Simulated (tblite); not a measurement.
# C8H11P: the cost of one run

Computed with tblite 0.8.0 and PySCF 2.14.0, with density-fitted response routines of our own, on a single molecule in the gas phase. Atoms are numbered from 0 throughout.

### 1 The molecule as given

20 atoms, charge 0, multiplicity 1; geometry from: force field or distance geometry start.

Bonds of the start (Å): C0–C1 1.23, C1–C2 1.45, C2–P3 1.81, P3–C4 1.61, P3–C5 1.77, C5–C6 1.33, C6–C7 1.51, C7–C8 1.51, C6–P3 1.80, C0–H9 1.07, C2–H10 1.12, C2–H11 1.10, C4–H12 1.09, C4–H13 1.11, C5–H14 1.09, C7–H15 1.12, C7–H16 1.11, C8–H17 1.11, C8–H18 1.13, C8–H19 1.12.

### 2 Relaxing the molecule with GFN2-xTB

Job settings and geometry (Å):

```
{"job": {"kind": "relax", "xc": "GFN2-xTB", "basis": "xTB"}, "charge": 0, "multiplicity": 1}
C      3.072600    -1.808300     0.461300
C      2.483300    -1.100300    -0.359900
C      1.825500    -0.261800    -1.337700
P      0.831600     0.995400    -0.505200
C      1.592500     1.866800     0.609700
C     -0.815000     1.373000    -1.049100
C     -0.826100     0.407100    -0.127800
C     -1.579200    -0.575400     0.734100
C     -3.066600    -0.498900     0.485800
H      3.576800    -2.428100     1.172100
H      1.126600    -0.927300    -1.911800
H      2.535300     0.144600    -2.076900
H      1.381800     1.738600     1.675700
H      2.352200     2.634400     0.349500
H     -1.430300     1.996900    -1.698600
H     -1.287200    -1.633400     0.521400
H     -1.340800    -0.382600     1.800900
H     -3.345100     0.408500    -0.084700
H     -3.664200    -0.559700     1.446200
H     -3.428900    -1.378700    -0.107700
```

The run is started by

```sh
> OMP_NUM_THREADS=1 python probes_run.py task.json out
```

The driver reads the jobs from task.json and runs them one after another.

Q: Estimate the wall time of this first job on 1 thread of Intel Xeon 6975P-C, shared host.

About 1.2 s.
